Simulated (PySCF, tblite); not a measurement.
# C₅H₉BrSSi: geometry, infrared bands and NMR shifts

Wanted: the infrared bands and NMR shifts of C₅H₉BrSSi (`[SiH3]S/C(Br)=C\C1CC1`), by calculation.

Programs: tblite 0.8.0 and PySCF 2.14.0, with density-fitted response routines of our own. Each step states its level of theory. These are calculated values for one molecule in the gas phase, unless marked as measured. Atoms count from 0, in the outputs and in this text.

### 1 The molecule as given

17 atoms, charge 0, multiplicity 1; geometry from: force field or distance geometry start.

Bonds of the start (Å): Si0–S1 2.16, S1–C2 1.72, C2–Br3 1.89, C2–C4 1.35, C4–C5 1.47, C5–C6 1.50, C6–C7 1.51, C7–C5 1.51, Si0–H8 1.49, Si0–H9 1.47, Si0–H10 1.49, C4–H11 1.09, C5–H12 1.08, C6–H13 1.08, C6–H14 1.08, C7–H15 1.08, C7–H16 1.08.

### 2 Geometry optimisation with GFN2-xTB

The job: settings as JSON, then the geometry in Å.

```
{"job": {"kind": "relax", "xc": "GFN2-xTB", "basis": "xTB"}, "charge": 0, "multiplicity": 1}
Si     2.453700     0.834200     1.408700
S      1.916000     1.085500    -0.665300
C      0.288600     1.630200    -0.586000
Br     0.026800     3.483500    -0.344700
C     -0.773600     0.813700    -0.766600
C     -0.766700    -0.632800    -1.032700
C     -1.995300    -1.435700    -0.721200
C     -0.768100    -1.573300     0.146500
H      2.373500     2.145200     2.101700
H      3.824500     0.305400     1.504500
H      1.502900    -0.120900     2.047300
H     -1.766600     1.265800    -0.752000
H     -0.205200    -0.930900    -1.901100
H     -2.856900    -0.946700    -0.291200
H     -2.247600    -2.250500    -1.380000
H     -0.196700    -2.488900     0.071200
H     -0.816300    -1.171900     1.151100
```

Launch:

```
$ OMP_NUM_THREADS=1 python probes_run.py task.json out
```

The driver reads the jobs from task.json and runs them one after another.

Output:

```text
step      E/eV     max force
  0    -661.93223    2.040
  1    -662.00656    1.330
  2    -662.03820    0.457
  3    -662.05005    0.247
  4    -662.05801    0.218
  5    -662.06439    0.199
  6    -662.07126    0.272
  7    -662.07735    0.232
  8    -662.08262    0.206
  9    -662.08601    0.133
 10    -662.08841    0.142
 11    -662.09083    0.166
 12    -662.09358    0.202
 13    -662.09654    0.169
 14    -662.09914    0.116
 15    -662.10115    0.109
 16    -662.10296    0.115
 17    -662.10470    0.129
 18    -662.10614    0.082
 19    -662.10732    0.080
 20    -662.10845    0.075
 21    -662.10957    0.091
 22    -662.11064    0.077
 23    -662.11162    0.103
 24    -662.11265    0.123
 25    -662.11400    0.118
 26    -662.11575    0.120
 27    -662.11743    0.107
 28    -662.11851    0.064
 29    -662.11903    0.050
 30    -662.11938    0.045
 31    -662.11974    0.051
 32    -662.12013    0.060
 33    -662.12054    0.052
 34    -662.12100    0.058
 35    -662.12160    0.076
 36    -662.12244    0.084
 37    -662.12366    0.103
 38    -662.12530    0.093
 39    -662.12715    0.104
 40    -662.12881    0.088
 41    -662.13026    0.102
 42    -662.13182    0.120
 43    -662.13380    0.106
 44    -662.13625    0.127
 45    -662.13887    0.126
 46    -662.14140    0.154
 47    -662.14396    0.157
 48    -662.14712    0.145
 49    -662.15113    0.172
 50    -662.14919    0.341
 51    -662.15730    0.164
 52    -662.15941    0.123
 53    -662.16375    0.202
 54    -662.16659    0.157
 55    -662.16936    0.138
 56    -662.17385    0.106
 57    -662.17514    0.087
 58    -662.17638    0.093
 59    -662.17856    0.117
 60    -662.18057    0.114
 61    -662.18201    0.124
 62    -662.18308    0.097
 63    -662.18409    0.115
 64    -662.18514    0.112
 65    -662.18636    0.076
 66    -662.18712    0.077
 67    -662.18787    0.071
 68    -662.18839    0.054
 69    -662.18886    0.051
 70    -662.18935    0.067
 71    -662.18997    0.080
 72    -662.19070    0.105
 73    -662.19138    0.127
 74    -662.19225    0.069
 75    -662.19308    0.066
 76    -662.19371    0.073
 77    -662.19422    0.089
 78    -662.19478    0.069
 79    -662.19527    0.051
 80    -662.19569    0.054
 81    -662.19619    0.070
 82    -662.19683    0.082
 83    -662.19751    0.053
 84    -662.19788    0.035
 85    -662.19813    0.037
 86    -662.19832    0.034
 87    -662.19853    0.035
 88    -662.19876    0.033
 89    -662.19899    0.038
 90    -662.19918    0.039
 91    -662.19936    0.049
 92    -662.19955    0.040
 93    -662.19978    0.035
 94    -662.20003    0.035
 95    -662.20032    0.030
 96    -662.20055    0.030
 97    -662.20071    0.024
 98    -662.20081    0.020
 99    -662.20090    0.020
100    -662.20100    0.022
101    -662.20112    0.023
102    -662.20129    0.030
103    -662.20153    0.033
104    -662.20182    0.035
105    -662.20211    0.034
106    -662.20233    0.032
107    -662.20253    0.028
108    -662.20276    0.033
109    -662.20304    0.042
110    -662.20331    0.047
111    -662.20353    0.036
112    -662.20374    0.030
113    -662.20397    0.047
114    -662.20431    0.059
115    -662.20478    0.060
116    -662.20533    0.063
117    -662.20583    0.046
118    -662.20626    0.043
119    -662.20666    0.049
120    -662.20710    0.063
121    -662.20742    0.042
122    -662.20790    0.057
123    -662.20821    0.040
124    -662.20853    0.031
125    -662.20866    0.036
126    -662.20883    0.025
127    -662.20891    0.013
128    -662.20895    0.011
129    -662.20898    0.011
130    -662.20901    0.010
131    -662.20903    0.013
132    -662.20906    0.016
133    -662.20910    0.019
134    -662.20915    0.018
135    -662.20922    0.021
136    -662.20928    0.020
137    -662.20934    0.019
138    -662.20940    0.022
139    -662.20950    0.026
140    -662.20965    0.031
141    -662.20982    0.030
142    -662.20998    0.029
143    -662.21011    0.022
144    -662.21023    0.025
145    -662.21033    0.023
146    -662.21040    0.021
147    -662.21046    0.022
148    -662.21050    0.013
149    -662.21054    0.015
150    -662.21058    0.020
151    -662.21066    0.031
152    -662.21077    0.035
153    -662.21092    0.032
154    -662.21113    0.041
155    -662.21139    0.039
156    -662.21171    0.045
157    -662.21206    0.045
158    -662.21245    0.051
159    -662.21299    0.074
160    -662.21390    0.087
161    -662.20861    0.300
162    -662.21540    0.106
163    -662.21644    0.078
164    -662.21838    0.214
165    -662.21968    0.056
166    -662.22053    0.062
167    -662.22045    0.216
168    -662.22212    0.065
169    -662.22269    0.058
170    -662.22433    0.142
171    -662.22501    0.077
172    -662.22576    0.042
173    -662.22690    0.099
174    -662.22789    0.088
175    -662.22897    0.067
176    -662.22967    0.059
177    -662.23061    0.049
178    -662.23113    0.056
179    -662.23162    0.057
180    -662.23214    0.055
181    -662.22776    0.253
182    -662.23282    0.048
183    -662.23300    0.039
184    -662.23325    0.039
185    -662.23344    0.040
186    -662.23356    0.034
187    -662.23371    0.025
188    -662.23378    0.015
189    -662.23382    0.016
190    -662.23385    0.017
191    -662.23389    0.023
192    -662.23393    0.021
193    -662.23396    0.018
194    -662.23399    0.010
195    -662.23400    0.011
196    -662.23401    0.011
197    -662.23402    0.008
```

The steps of the relaxation: (not every step is listed)

```csv
step,energy from step 0 (eV),largest force (eV/Å)
0,0.0000,2.0400
1,-0.0743,1.3301
2,-0.1060,0.4566
3,-0.1178,0.2470
4,-0.1258,0.2183
5,-0.1322,0.1990
6,-0.1390,0.2722
7,-0.1451,0.2316
8,-0.1504,0.2064
26,-0.1835,0.1199
44,-0.2040,0.1266
62,-0.2509,0.0971
80,-0.2635,0.0542
98,-0.2686,0.0200
116,-0.2731,0.0630
134,-0.2769,0.0184
152,-0.2785,0.0349
170,-0.2921,0.1425
188,-0.3016,0.0152
192,-0.3017,0.0210
193,-0.3017,0.0179
194,-0.3018,0.0103
195,-0.3018,0.0112
196,-0.3018,0.0114
197,-0.3018,0.0079
```

Distances of close pairs at the start and the end, largest changes first:

```csv
bond,before (Å),after (Å),change (Å)
S1–C2,1.718,1.759,+0.041
Si0–H10,1.491,1.456,-0.036
C2–Br3,1.887,1.922,+0.035
Si0–H8,1.485,1.455,-0.030
C2–C4,1.352,1.331,-0.021
Si0–H9,1.472,1.453,-0.020
C6–C7,1.509,1.491,-0.018
Si0–S1,2.157,2.168,+0.011
```

The end geometry stands in the next job.

### 3 Infrared spectrum with GFN2-xTB

The job: settings as JSON, then the geometry in Å.

```
{"job": {"kind": "ir", "xc": "GFN2-xTB", "basis": "xTB"}, "charge": 0, "multiplicity": 1}
Si     3.160640     1.598855     1.075901
S      1.913407     0.619203    -0.402298
C      0.302062     1.168002     0.041604
Br     0.136614     2.973994     0.677390
C     -0.800661     0.432546    -0.080192
C     -0.824724    -0.955414    -0.544967
C     -1.990195    -1.424436    -1.379751
C     -1.854057    -1.897280     0.027611
H      3.320838     2.992074     0.687821
H      4.377382     0.816117     0.943004
H      2.497333     1.429607     2.360656
H     -1.754015     0.870866     0.183128
H      0.149696    -1.361585    -0.781447
H     -2.765494    -0.709055    -1.607445
H     -1.784168    -2.114996    -2.182426
H     -1.553702    -2.918313     0.204846
H     -2.537954    -1.508155     0.766655
```

Output:

```text
mode    cm-1     km/mol
  1      22.6      4.12
  2      57.3      0.71
  3     108.1      0.80
  4     115.2      1.06
  5     120.7      2.28
  6     194.5      1.06
  7     210.1      1.29
  8     284.4      3.14
  9     334.8      3.27
 10     360.7      1.14
 11     447.1      4.66
 12     481.0     60.14
 13     538.0     51.71
 14     574.9     32.94
 15     610.3     20.44
 16     739.7    228.99
 17     751.4    129.59
 18     769.5    177.79
 19     784.3    244.34
 20     799.4     16.01
 21     822.2      6.36
 22     866.2      0.17
 23     905.6      8.54
 24     943.4      2.26
 25    1016.4     38.84
 26    1065.5      1.50
 27    1067.3     10.75
 28    1093.0      0.12
 29    1152.9      0.17
 30    1179.6     20.24
 31    1239.7      4.56
 32    1259.8      2.71
 33    1374.0     15.54
 34    1434.8      0.25
 35    1482.2      1.31
 36    1631.4      4.59
 37    2331.7    177.59
 38    2338.9    160.07
 39    2364.2    248.01
 40    3059.6     13.79
 41    3071.7     16.10
 42    3091.0     17.71
 43    3094.0     14.87
 44    3097.8      8.41
 45    3116.2     49.87
```

The strongest bands and the atoms that carry them (share of the mass-weighted mode):

```csv
cm⁻¹,km/mol,atoms
481,60.1,"S1 42 %, Si0 39 %"
740,229.0,"C2 41 %, H10 21 %, H8 17 %"
751,129.6,"H9 48 %, H10 43 %"
770,177.8,"H8 49 %, H10 25 %, C2 13 %"
784,244.3,"H9 27 %, H8 24 %, C2 15 %, H10 12 %"
2332,177.6,H10 96 %
2339,160.1,H8 96 %
2364,248.0,H9 97 %
```

### 4 Nuclear shieldings: PBE0/pcSseg-1

Settings changed since step 3:

```diff
@@ -1,2 +1,2 @@
-{"job": {"kind": "ir", "xc": "GFN2-xTB", "basis": "xTB"}, "charge": 0, "multiplicity": 1}
+{"job": {"kind": "nmr", "xc": "PBE0", "basis": "pcSseg-1"}, "charge": 0, "multiplicity": 1}
 Si     3.160640     1.598855     1.075901
```

With the program's defaults for keys left out, this is: GIAO PBE0/pcSseg-1 NMR shielding, non-relativistic, gas phase.

Output:

```text
coarse grid: 68208 points
cycle   1  E = -3456.5739944967  dE = -1.577e-01  |g| = 7.802e-01  |ddm| = 4.063e+00
cycle   2  E = -3456.5355181270  dE =  3.848e-02  |g| = 6.637e-01  |ddm| = 9.232e-01
cycle   3  E = -3456.5995779349  dE = -6.406e-02  |g| = 3.030e-01  |ddm| = 8.887e-01
cycle   4  E = -3456.6223415630  dE = -2.276e-02  |g| = 7.390e-02  |ddm| = 3.522e-01
cycle   5  E = -3456.6234486105  dE = -1.107e-03  |g| = 1.475e-02  |ddm| = 8.343e-02
cycle   6  E = -3456.6235079553  dE = -5.934e-05  |g| = 4.581e-03  |ddm| = 2.525e-02
cycle   7  E = -3456.6235131781  dE = -5.223e-06  |g| = 1.562e-03  |ddm| = 7.039e-03
final grid: 141136 points
cycle   8  E = -3456.6235285194  dE =  6.588e-07  |g| = 2.232e-03  |ddm| = 4.807e-03
cycle   9  E = -3456.6235267158  dE =  1.804e-06  |g| = 3.424e-03  |ddm| = 6.688e-03
cycle  10  E = -3456.6235298231  dE = -3.107e-06  |g| = 2.143e-04  |ddm| = 4.115e-03
cycle  11  E = -3456.6235298363  dE = -1.323e-08  |g| = 2.674e-05  |ddm| = 3.041e-04
cycle  12  E = -3456.6235298364  dE = -6.639e-11  |g| = 1.350e-05  |ddm| = 3.149e-05
converged SCF energy = -3456.6235298364

GIAO shielding tensors (ppm)
atom      isotropic    diamagn.    paramagn.     s11        s22        s33       span
  0 Si     405.851     879.545    -473.694    367.736    405.511    444.306     76.570
  1 S      545.543    1058.450    -512.907    362.775    426.553    847.301    484.526
  2 C       53.075     259.072    -205.997    -30.230     86.401    103.056    133.286
  3 Br    1851.741    3123.527   -1271.786   1282.514   1428.123   2844.586   1562.072
  4 C       36.004     251.760    -215.756    -70.852     66.147    112.717    183.569
  5 C      169.155     243.379     -74.224    129.891    162.165    215.411     85.520
  6 C      177.470     255.529     -78.060    148.827    177.666    205.916     57.090
  7 C      177.180     253.138     -75.958    147.503    177.862    206.175     58.672
  8 H       26.728      29.101      -2.374     22.420     25.871     31.892      9.472
  9 H       27.292      28.806      -1.514     23.460     24.932     33.484     10.024
 10 H       26.836      29.148      -2.312     23.084     25.547     31.877      8.793
 11 H       26.189      32.765      -6.576     21.698     23.730     33.139     11.441
 12 H       29.583      31.594      -2.011     21.286     31.075     36.388     15.102
 13 H       31.295      31.329      -0.034     25.674     28.624     39.589     13.915
 14 H       30.790      30.492       0.298     25.074     26.649     40.647     15.573
 15 H       30.846      30.382       0.464     25.238     26.614     40.687     15.449
 16 H       31.291      31.233       0.058     25.862     28.560     39.452     13.591
```

Wall time 88 s (1 thread of Arm Neoverse N1, shared host); peak memory 0.94 GiB.

Shifts follow as δ = σ(reference) − σ, with reference shieldings (ppm) from runs at the same level and on the same kind of geometry: 1H TMS 31.72, 13C TMS 186.9, 29Si TMS 349.2, 33S CS2 504, 79Br HBr 2622. The references are single molecules in the gas phase. Atoms listed in one row are averaged.

```csv
atoms,environment,σ (ppm),δ (ppm),δ scaled to CDCl3
C4,alkene CH,36.0,150.9,145.4
C2,fully substituted alkene carbon,53.1,133.8,109.5
C5,three-membered-ring carbon,169.2,17.8,15.4
"C6, C7",three-membered-ring carbon,177.3,9.6,7.5
H11,hydrogen on an alkene CH,26.19,5.53,5.32
"H8, H9, H10",hydrogen on a silicon bonded to S,26.95,4.77,–
H12,hydrogen on a three-membered-ring carbon,29.58,2.13,2.12
"H14, H15",hydrogen on a three-membered-ring carbon,30.82,0.90,0.95
"H13, H16",hydrogen on a three-membered-ring carbon,31.29,0.42,0.50
Si0,"silicon bonded to S, 3 H",405.9,-56.7,–
S1,"sulfur bonded to C, Si",546,-42,–
Br3,bromine bonded to C,1852,770,–
```

The scaled column applies a straight-line fit of computed shieldings to shifts measured in CDCl3, with any fitted terms for Cl, Br or S neighbours (root-mean-square error 0.16 ppm for H, 1.9 ppm for C).

Charges from the same density, by scheme (e):

```csv
atoms,Mulliken,IAO,Hirshfeld,ESP fit
Si0,0.48,0.55,0.28,0.37
S1,-0.15,-0.11,-0.06,-0.18
C2,-0.34,-0.20,-0.03,-0.20
Br3,-0.08,0.00,0.00,-0.02
C4,0.12,-0.15,-0.06,-0.13
C5,-0.29,-0.14,-0.04,0.13
"C6, C7",-0.18,-0.29,-0.08,-0.31
```

Mayer bond orders: Si0–S1 0.87, S1–C2 1.05, C2–Br3 1.02, C2–C4 1.75, C4–C5 1.04, C5–C6 0.92, C6–C7 0.97, C7–C5 0.93.

Ring of atoms C5, C6, C7: NICS(0) -42.7, NICS(1) -8.1, NICS(1)zz -22.1 ppm (means of both faces).

In rings of three or four atoms NICS is ruled by the nearby σ bonds, so it says little on aromaticity.

### 5 Summary of results

```
                                                               quantity                             value
                              strongest single infrared mode (GFN2-xTB)             2364 cm⁻¹, 248 km/mol
                                           zero-point energy (GFN2-xTB)                     74.9 kcal/mol
13C shifts against TMS (PBE0/pcSseg-1, means over atoms taken as alike)       150.9, 133.8, 17.8, 9.6 ppm
 1H shifts against TMS (PBE0/pcSseg-1, means over atoms taken as alike)  5.53, 4.77, 2.13, 0.90, 0.42 ppm
                                29Si shifts against TMS (PBE0/pcSseg-1)                         -56.7 ppm
                                 33S shifts against CS2 (PBE0/pcSseg-1)                           -42 ppm
                                79Br shifts against HBr (PBE0/pcSseg-1)                           770 ppm
```

What this shows: Relaxing lowered the energy by 0.302 eV in 197 steps; the close pair that moved most is S1–C2, from 1.718 to 1.759 Å. All 45 modes are real, so the xTB geometry is a minimum. The strongest single mode, at 2364 cm⁻¹, moves mainly H9. GFN2-xTB is a fitted tight-binding method: band positions and strengths are rough. Its intensities can rank the bands wrongly. C2 stands next to heavy halogen, whose spin-orbit shielding this run leaves out, so the computed shift lies too far downfield, most of all for carbon beside Br or I. H11 (hydrogen on an alkene CH) lies farthest downfield among hydrogen, at 5.53 ppm; olefinic region. At PBE0/pcSseg-1: The largest span, 1562 ppm, is at Br3, where the paramagnetic term is -1272 ppm. Spin-orbit coupling is left out, which matters for shieldings and couplings at and beside the heavy atoms.
